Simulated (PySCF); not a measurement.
# C₈H₉F: a tour of settings

Aim: see how C₈H₉F (`C#C[C@H]1C[C@@]2(C[C@@H]2F)C1`) answers to the choice of functional, basis, grid and SCF options.

Programs: PySCF 2.14.0, with density-fitted response routines of our own. Each step states its level of theory. These are calculated values for one molecule, in the gas phase or a continuum, unless marked as measured. Atoms count from 0, in the outputs and in this text.

## 1. Starting geometry

18 atoms, charge 0, multiplicity 1; geometry from: GFN2-xTB.

Bonds of the start (Å): C0–C1 1.20, C1–C2 1.44, C2–C3 1.55, C3–C4 1.52, C4–C5 1.50, C5–C6 1.50, C6–F7 1.37, C4–C8 1.52, C8–C2 1.55, C6–C4 1.49, C0–H9 1.05, C2–H10 1.09, C3–H11 1.09, C3–H12 1.09, C5–H13 1.08, C5–H14 1.08, C6–H15 1.08, C8–H16 1.09, C8–H17 1.09.

## 2. Shielding tensors: PW91/3-21G

Job settings and geometry (Å):

```
{"job": {"kind": "nmr", "xc": "PW91", "basis": "3-21G", "pop": true}, "charge": 0, "multiplicity": 1}
C      3.363415     0.074978     1.119869
C      2.442118    -0.111088     0.378384
C      1.302160    -0.323331    -0.477780
C      0.133706    -1.113212     0.163720
C     -0.780329     0.065725    -0.121164
C     -1.951176     0.519119     0.699806
C     -2.157343    -0.005831    -0.687962
F     -2.739820    -1.233351    -0.830696
C      0.369157     0.901267    -0.656306
H      4.182473     0.230801     1.756265
H      1.632037    -0.747961    -1.428080
H     -0.136269    -2.037382    -0.344174
H      0.275343    -1.314525     1.224722
H     -2.099466     1.574470     0.870477
H     -2.261728    -0.115341     1.516108
H     -2.470125     0.648998    -1.492682
H      0.254882     1.247704    -1.682308
H      0.632206     1.745279    -0.019857
```

With the program's defaults for keys left out, this is: GIAO PW91/3-21G NMR shielding, non-relativistic, gas phase.

Launch:

```bash
$ OMP_NUM_THREADS=1 python probes_run.py task.json out
```

One launch serves the whole session: the jobs run in the order shown.

The program printed:

```text
coarse grid: 15360 points
cycle   1  E = -407.4158296659  dE =  1.037e+00  |g| = 6.013e-01  |ddm| = 4.746e+00
cycle   2  E = -407.3480653322  dE =  6.776e-02  |g| = 8.717e-01  |ddm| = 1.769e+00
cycle   3  E = -407.4952370554  dE = -1.472e-01  |g| = 1.208e-01  |ddm| = 1.041e+00
cycle   4  E = -407.4983021553  dE = -3.065e-03  |g| = 2.727e-02  |ddm| = 1.713e-01
cycle   5  E = -407.4984389313  dE = -1.368e-04  |g| = 1.102e-02  |ddm| = 5.377e-02
cycle   6  E = -407.4984684784  dE = -2.955e-05  |g| = 2.717e-03  |ddm| = 1.801e-02
cycle   7  E = -407.4984691703  dE = -6.919e-07  |g| = 2.130e-03  |ddm| = 4.552e-03
final grid: 149616 points
cycle   8  E = -407.5535814322  dE = -3.498e-05  |g| = 1.163e-02  |ddm| = 3.935e-02
cycle   9  E = -407.5534706958  dE =  1.107e-04  |g| = 2.506e-02  |ddm| = 3.701e-02
cycle  10  E = -407.5535998859  dE = -1.292e-04  |g| = 6.306e-03  |ddm| = 2.742e-02
cycle  11  E = -407.5536099463  dE = -1.006e-05  |g| = 9.632e-04  |ddm| = 7.121e-03
cycle  12  E = -407.5536101341  dE = -1.878e-07  |g| = 1.370e-04  |ddm| = 1.222e-03
cycle  13  E = -407.5536101387  dE = -4.601e-09  |g| = 4.370e-05  |ddm| = 2.731e-04
cycle  14  E = -407.5536101392  dE = -4.743e-10  |g| = 5.797e-06  |ddm| = 6.523e-05
converged SCF energy = -407.5536101392

GIAO shielding tensors (ppm)
atom      isotropic    diamagn.    paramagn.     s11        s22        s33       span
  0 C      140.613     270.253    -129.640     87.705     87.905    246.231    158.526
  1 C      126.862     258.790    -131.928     42.664     44.838    293.083    250.420
  2 C      183.977     242.027     -58.050    171.607    188.547    191.776     20.170
  3 C      173.804     239.646     -65.842    155.773    171.276    194.365     38.592
  4 C      183.597     234.460     -50.864    159.397    170.922    220.470     61.073
  5 C      183.577     250.664     -67.087    163.081    181.583    206.067     42.986
  6 C      131.991     249.884    -117.893     92.293    111.123    192.557    100.264
  7 F      414.012     463.544     -49.531    384.895    411.115    446.027     61.132
  8 C      170.531     240.289     -69.759    156.395    163.290    191.907     35.511
  9 H       31.226      30.987       0.239     26.692     26.832     40.154     13.462
 10 H       30.043      29.628       0.414     24.731     29.605     35.792     11.062
 11 H       30.277      30.095       0.182     25.619     29.560     35.652     10.033
 12 H       30.697      29.197       1.500     26.421     29.690     35.981      9.560
 13 H       32.053      30.544       1.509     27.677     28.470     40.010     12.333
 14 H       32.198      30.667       1.531     27.923     29.157     39.516     11.593
 15 H       28.864      30.702      -1.838     23.744     28.900     33.946     10.202
 16 H       30.709      30.398       0.311     26.386     29.234     36.507     10.121
 17 H       30.799      29.313       1.485     26.497     29.834     36.065      9.568
```

Run time: 23 s. Hardware: 1 thread of Arm Neoverse V1, shared host; peak memory 0.55 GiB.

The references, computed at this level on geometries of the same kind, shield at (ppm): ¹H TMS 33.14, ¹³C TMS 205.1, ¹⁹F CFCl3 155.8. Their shielding less the atom's gives the shift. The references are single molecules in the gas phase, so shifts against H2O, NH3, PH3, H3PO4 or CFCl3 are not on the usual liquid scales and can be off by tens of ppm.

```
atoms                                                 environment  σ (ppm)  δ (ppm)
   C1                                               alkyne carbon    126.9     78.2
   C6                three-membered-ring carbon bearing a halogen    132.0     73.1
   C0                                      terminal alkyne carbon    140.6     64.5
   C8                                           sp3 CH2 in a ring    170.5     34.6
   C3                                           sp3 CH2 in a ring    173.8     31.3
   C5                                  three-membered-ring carbon    183.6     21.5
   C4                                  three-membered-ring carbon    183.6     21.5
   C2                                          propargylic sp3 CH    184.0     21.1
  H15  hydrogen on a three-membered-ring carbon bearing a halogen    28.86     4.28
  H10                            hydrogen on a propargylic sp3 CH    30.04     3.10
  H11                            hydrogen on an sp3 CH2 in a ring    30.28     2.87
  H12                            hydrogen on an sp3 CH2 in a ring    30.70     2.45
  H16                            hydrogen on an sp3 CH2 in a ring    30.71     2.43
  H17                            hydrogen on an sp3 CH2 in a ring    30.80     2.34
   H9                        hydrogen on a terminal alkyne carbon    31.23     1.92
  H13                    hydrogen on a three-membered-ring carbon    32.05     1.09
  H14                    hydrogen on a three-membered-ring carbon    32.20     0.94
   F7                                   fluorine on an sp3 carbon    414.0   -258.2
```

Charges from the same density, by scheme (e):

```
atoms  Mulliken    IAO  Hirshfeld  ESP fit
   C0     -0.38  -0.24      -0.13    -0.41
   C1      0.25  -0.03      -0.06    -0.02
   C2     -0.50  -0.14       0.02     0.01
   C3     -0.32  -0.27      -0.04    -0.25
   C4     -0.16  -0.02      -0.01     0.16
   C5     -0.42  -0.33      -0.08    -0.44
   C6      0.10   0.11       0.03     0.06
   F7     -0.25  -0.24      -0.08    -0.16
   C8     -0.32  -0.27      -0.04    -0.27
```

Mayer bond orders: C0–C1 2.87, C1–C2 0.90, C2–C3 0.87, C3–C4 0.94, C4–C5 0.89, C5–C6 0.85, C6–F7 0.99, C4–C8 0.93, C8–C2 0.88, C6–C4 0.86.

Ring of atoms C2, C3, C4, C8: NICS(0) -0.7, NICS(1) -0.7, NICS(1)zz 3.4 ppm (means of both faces).

Ring of atoms C4, C5, C6: NICS(0) -36.5, NICS(1) -8.6, NICS(1)zz -16.2 ppm (means of both faces; NICS(1) differs between them: -9.9 and -7.2).

The two faces differ (NICS(1)zz -20.1 and -12.4 ppm).

In rings of three or four atoms NICS is ruled by the nearby σ bonds, so it says little on aromaticity.

Orbitals, density, ELF and potential are computed afterwards from the orbital file.

Frontier orbitals at PW91/3-21G, with the share of their density that lies nearest to each atom:

```
orbital  energy (eV)                                   lies on
   HOMO        -5.91  F7 23 %; C6 16 %; C0, C4 about 11 % each
   LUMO         0.57            C0, C1 about 29 % each; H9 7 %
```

ELF in a plane through or near 5 of the atoms.

Ten even steps from ' ' (0.00) to '@' (1.00):
```
                                                        
                                                        
                                                        
                                                        
                        ....::..                        
                      ..--++**--    ..::                
            ..::..    ::++##%%==    %%@@##::            
          ..--++==::..==**::**--  ::@@@@@@==            
          ::++****++--##%%::**==--++@@@@@@==            
          --**####****--##====****####@@==..            
          --**##****##++==::::**####====::              
          ::++****++++**%%**++----::**####==            
            --====::::==****##::  ::%%##%%++            
              ....    ::==@@@@**  --%%%%##==            
                        ==@@@@@@::  ==++::              
                        --@@@@%%--                      
                          ==**--                        
                                                        
                                                        
                                                        
```
The map spans 14.0 Å across and 9.0 Å up, centred on the molecule. Atoms in the plane (x, y in Å): C2 (-1.2, -0.1), F7 (2.8, -1.2), C8 (-0.2, 1.0), H11 (0.1, -1.9), H15 (2.7, 0.8).

log10 of the density (e/Å³) in the same plane.

Values, 10 rows by 14 columns:
```
-4.0 -4.0 -4.0 -4.0 -4.0 -4.0 -4.0 -4.0 -4.0 -4.0 -4.0 -4.0 -4.0 -4.0
-4.0 -4.0 -4.0 -4.0 -4.0 -4.0 -3.2 -3.1 -4.0 -4.0 -4.0 -4.0 -4.0 -4.0
-4.0 -4.0 -4.0 -4.0 -4.0 -2.7 -1.6 -1.5 -2.4 -3.1 -3.3 -4.0 -4.0 -4.0
-4.0 -4.0 -3.5 -2.2 -1.8 -1.6 -0.3  0.0 -1.4 -1.1 -1.6 -3.2 -4.0 -4.0
-4.0 -4.0 -2.5 -1.2 -0.7 -0.5  0.1  0.1 -0.6  0.1 -0.8 -2.7 -4.0 -4.0
-4.0 -4.0 -2.3 -1.0 -0.3  0.1  0.3 -0.4 -0.3  0.1 -0.7 -2.8 -4.0 -4.0
-4.0 -4.0 -3.0 -1.7 -1.2 -0.9 -0.2 -0.1 -1.1  0.7  0.3 -2.5 -4.0 -4.0
-4.0 -4.0 -4.0 -3.4 -2.9 -2.3 -1.0  0.0 -1.6 -0.9 -1.1 -4.0 -4.0 -4.0
-4.0 -4.0 -4.0 -4.0 -4.0 -3.7 -2.2 -1.7 -2.6 -4.0 -4.0 -4.0 -4.0 -4.0
-4.0 -4.0 -4.0 -4.0 -4.0 -4.0 -4.0 -3.9 -4.0 -4.0 -4.0 -4.0 -4.0 -4.0
```
The map spans 14.0 Å across and 9.0 Å up, centred on the molecule. Atoms in the plane (x, y in Å): C2 (-1.2, -0.1), F7 (2.8, -1.2), C8 (-0.2, 1.0), H11 (0.1, -1.9), H15 (2.7, 0.8).

On the surface of density 0.002 e/bohr³ the electrostatic potential runs from -0.93 V near F7 to 1.27 V near H9.

## 3. Nuclear shieldings: PBE0/cc-pVDZ

The job, as its differences from that of step 2:

```diff
@@ -1,2 +1,2 @@
-{"job": {"kind": "nmr", "xc": "PW91", "basis": "3-21G", "pop": true}, "charge": 0, "multiplicity": 1}
+{"job": {"kind": "nmr", "xc": "PBE0", "basis": "cc-pVDZ", "pop": false, "scf": {"damp": 0.1, "conv": 1e-07}}, "charge": 0, "multiplicity": 1}
 C      3.363415     0.074978     1.119869
```

With the program's defaults for keys left out, this is: GIAO PBE0/cc-pVDZ NMR shielding, non-relativistic, gas phase.

The program printed:

```text
damping 0.10 in the first 6 cycles
final grid: 149616 points
cycle   1  E = -409.4615698077  dE =  1.548e+00  |g| = 5.505e-01  |ddm| = 8.239e+00
cycle   2  E = -409.4755039811  dE = -1.393e-02  |g| = 5.327e-01  |ddm| = 1.709e+00
cycle   3  E = -409.4715444378  dE =  3.960e-03  |g| = 5.646e-01  |ddm| = 1.473e+00
cycle   4  E = -409.4504097134  dE =  2.113e-02  |g| = 6.723e-01  |ddm| = 1.565e+00
cycle   5  E = -409.4261383842  dE =  2.427e-02  |g| = 7.604e-01  |ddm| = 1.764e+00
cycle   6  E = -409.2724132808  dE =  1.537e-01  |g| = 1.206e+00  |ddm| = 2.404e+00
cycle   7  E = -409.0035955330  dE =  2.688e-01  |g| = 1.645e+00  |ddm| = 3.473e+00
cycle   8  E = -409.5099986725  dE = -5.064e-01  |g| = 2.667e-01  |ddm| = 2.120e+00
cycle   9  E = -409.5256182059  dE = -1.562e-02  |g| = 8.985e-02  |ddm| = 4.239e-01
cycle  10  E = -409.5276016699  dE = -1.983e-03  |g| = 1.398e-02  |ddm| = 1.165e-01
cycle  11  E = -409.5276484544  dE = -4.678e-05  |g| = 2.277e-03  |ddm| = 2.516e-02
cycle  12  E = -409.5276497093  dE = -1.255e-06  |g| = 4.582e-04  |ddm| = 4.502e-03
cycle  13  E = -409.5276497553  dE = -4.603e-08  |g| = 1.628e-04  |ddm| = 1.027e-03
converged SCF energy = -409.5276497553

GIAO shielding tensors (ppm)
atom      isotropic    diamagn.    paramagn.     s11        s22        s33       span
  0 C      128.159     267.468    -139.309     70.017     71.261    243.199    173.182
  1 C      112.354     247.646    -135.292     18.311     20.755    297.995    279.684
  2 C      178.385     253.823     -75.437    164.884    184.315    185.957     21.073
  3 C      166.829     248.874     -82.045    145.677    165.213    189.598     43.920
  4 C      176.233     246.609     -70.376    144.994    163.859    219.846     74.852
  5 C      178.516     252.931     -74.415    154.482    175.292    205.775     51.293
  6 C      122.416     250.279    -127.862     74.605    100.863    191.781    117.176
  7 F      415.296     468.119     -52.823    383.912    406.211    455.765     71.853
  8 C      162.717     249.563     -86.845    146.053    155.625    186.473     40.420
  9 H       30.185      35.075      -4.890     25.324     25.511     39.722     14.398
 10 H       28.705      29.077      -0.371     23.565     28.770     33.780     10.215
 11 H       28.994      31.080      -2.087     25.191     28.258     33.532      8.341
 12 H       29.426      31.702      -2.276     25.919     28.489     33.869      7.950
 13 H       31.250      30.770       0.481     26.773     27.731     39.247     12.475
 14 H       31.152      30.836       0.315     26.664     28.617     38.174     11.510
 15 H       27.628      31.001      -3.373     22.524     28.234     32.126      9.601
 16 H       29.443      31.309      -1.865     25.774     28.025     34.531      8.757
 17 H       29.578      31.704      -2.126     26.126     28.619     33.989      7.864
```

Run time: 31 s. Hardware: 1 thread of Arm Neoverse V1, shared host; peak memory 0.82 GiB.

In short: δ C1 86.8, C6 76.7, C0 71.0, C8 36.4, H15 4.12, H10 3.04 ppm.

## 4. NMR shieldings: B3LYP/pcseg-1 in chloroform

The job, as its differences from that of step 3:

```diff
@@ -1,2 +1,2 @@
-{"job": {"kind": "nmr", "xc": "PBE0", "basis": "cc-pVDZ", "pop": false, "scf": {"damp": 0.1, "conv": 1e-07}}, "charge": 0, "multiplicity": 1}
+{"job": {"kind": "nmr", "xc": "B3LYP", "basis": "pcseg-1", "solvent": "chloroform", "pop": true, "scf": {"conv": 1e-06}}, "charge": 0, "multiplicity": 1}
 C      3.363415     0.074978     1.119869
```

With the program's defaults for keys left out, this is: GIAO B3LYP/pcseg-1 NMR shielding, non-relativistic, IEF-PCM chloroform.

The program printed:

```text
final grid: 149616 points
cycle   1  E = -409.8380082837  dE =  1.427e+00  |g| = 5.276e-01  |ddm| = 4.722e+00
cycle   2  E = -409.8219255860  dE =  1.608e-02  |g| = 6.324e-01  |ddm| = 1.098e+00
cycle   3  E = -409.8995380612  dE = -7.761e-02  |g| = 8.443e-02  |ddm| = 5.793e-01
cycle   4  E = -409.9007553738  dE = -1.217e-03  |g| = 2.918e-02  |ddm| = 9.371e-02
cycle   5  E = -409.9009351093  dE = -1.797e-04  |g| = 8.688e-03  |ddm| = 3.529e-02
cycle   6  E = -409.9009484994  dE = -1.339e-05  |g| = 4.448e-03  |ddm| = 1.226e-02
cycle   7  E = -409.9009531490  dE = -4.650e-06  |g| = 1.249e-03  |ddm| = 4.351e-03
cycle   8  E = -409.9009535342  dE = -3.852e-07  |g| = 1.438e-04  |ddm| = 1.251e-03
converged SCF energy = -409.9009535342

GIAO shielding tensors (ppm)
atom      isotropic    diamagn.    paramagn.     s11        s22        s33       span
  0 C      124.305     269.071    -144.766     65.275     66.556    241.084    175.808
  1 C      102.231     248.173    -145.942      3.107      5.796    297.792    294.685
  2 C      170.486     253.738     -83.252    155.539    176.604    179.316     23.777
  3 C      157.401     245.170     -87.769    134.470    155.734    181.998     47.528
  4 C      167.618     250.732     -83.114    133.325    154.615    214.914     81.589
  5 C      170.027     250.952     -80.925    144.388    166.677    199.015     54.627
  6 C      109.883     247.655    -137.772     57.752     85.904    185.992    128.240
  7 F      415.038     471.860     -56.822    380.727    407.552    456.836     76.109
  8 C      152.851     245.785     -92.934    134.462    145.313    178.777     44.314
  9 H       29.991      34.764      -4.773     25.045     25.212     39.716     14.671
 10 H       28.769      28.160       0.609     23.629     29.033     33.645     10.016
 11 H       29.058      30.300      -1.242     25.312     28.496     33.367      8.055
 12 H       29.524      30.217      -0.693     26.025     28.686     33.861      7.836
 13 H       31.152      30.106       1.046     26.765     27.595     39.096     12.331
 14 H       31.118      30.164       0.954     26.703     28.666     37.986     11.283
 15 H       27.476      30.573      -3.097     22.594     28.040     31.794      9.200
 16 H       29.397      30.530      -1.133     25.758     28.112     34.322      8.564
 17 H       29.695      30.302      -0.607     26.212     28.834     34.037      7.825
```

It took 26 s on 1 thread of Arm Neoverse V1, shared host; peak memory 0.92 GiB.

Key values: σ C1 102.2, C6 109.9, C0 124.3, C8 152.9, H15 27.48, H10 28.77 ppm.

## 5. Nuclear shieldings: HSE06/MINI

The job, as its differences from that of step 4:

```diff
@@ -1,2 +1,2 @@
-{"job": {"kind": "nmr", "xc": "B3LYP", "basis": "pcseg-1", "solvent": "chloroform", "pop": true, "scf": {"conv": 1e-06}}, "charge": 0, "multiplicity": 1}
+{"job": {"kind": "nmr", "xc": "HSE06", "basis": "MINI", "pop": false, "scf": {"guess": "atom"}}, "charge": 0, "multiplicity": 1}
 C      3.363415     0.074978     1.119869
```

With the program's defaults for keys left out, this is: GIAO HSE06/MINI NMR shielding, non-relativistic, gas phase.

The program printed:

```text
final grid: 149616 points
cycle   1  E = -406.3280946996  dE =  2.869e+00  |g| = 2.842e-01  |ddm| = 6.392e+00
cycle   2  E = -406.3285310345  dE = -4.363e-04  |g| = 3.088e-01  |ddm| = 9.745e-01
cycle   3  E = -406.3563879974  dE = -2.786e-02  |g| = 8.288e-02  |ddm| = 5.106e-01
cycle   4  E = -406.3580756100  dE = -1.688e-03  |g| = 3.756e-02  |ddm| = 1.451e-01
cycle   5  E = -406.3585025876  dE = -4.270e-04  |g| = 3.425e-03  |ddm| = 4.947e-02
cycle   6  E = -406.3585062404  dE = -3.653e-06  |g| = 1.078e-03  |ddm| = 7.742e-03
cycle   7  E = -406.3585067674  dE = -5.270e-07  |g| = 1.313e-04  |ddm| = 2.047e-03
cycle   8  E = -406.3585066962  dE =  7.122e-08  |g| = 3.942e-05  |ddm| = 3.253e-04
cycle   9  E = -406.3585066967  dE = -5.130e-10  |g| = 5.593e-06  |ddm| = 7.639e-05
converged SCF energy = -406.3585066967

GIAO shielding tensors (ppm)
atom      isotropic    diamagn.    paramagn.     s11        s22        s33       span
  0 C      159.915     260.879    -100.964    115.778    116.048    247.918    132.140
  1 C      163.853     257.802     -93.949     95.670     96.577    299.314    203.644
  2 C      203.867     229.953     -26.087    196.760    207.206    207.634     10.874
  3 C      192.263     233.328     -41.065    175.303    189.547    211.939     36.635
  4 C      215.934     223.629      -7.695    183.388    200.042    264.371     80.983
  5 C      209.085     243.868     -34.783    178.712    202.625    245.917     67.205
  6 C      171.401     245.224     -73.822    128.188    152.555    233.460    105.272
  7 F      458.544     455.634       2.910    363.684    500.868    511.080    147.396
  8 C      189.260     233.820     -44.560    174.994    183.050    209.735     34.740
  9 H       27.448      26.515       0.933     21.978     22.175     38.191     16.214
 10 H       27.592      25.833       1.759     20.982     26.091     35.703     14.721
 11 H       27.838      25.529       2.309     21.318     26.748     35.448     14.130
 12 H       28.130      24.423       3.707     22.207     27.221     34.961     12.755
 13 H       29.448      27.356       2.092     23.563     25.090     39.692     16.129
 14 H       29.398      27.047       2.351     24.019     25.337     38.839     14.821
 15 H       27.187      27.500      -0.313     20.641     25.688     35.232     14.591
 16 H       28.139      26.305       1.834     22.063     26.226     36.128     14.065
 17 H       28.143      24.689       3.454     22.267     27.131     35.030     12.763
```

It took 13 s on 1 thread of Arm Neoverse V1, shared host; peak memory 0.55 GiB.

This run: δ C0 66.2, C1 62.2, C6 54.7, C8 36.8, H15 3.52, H9 3.26 ppm.

(Continued in part 2 of 2.)
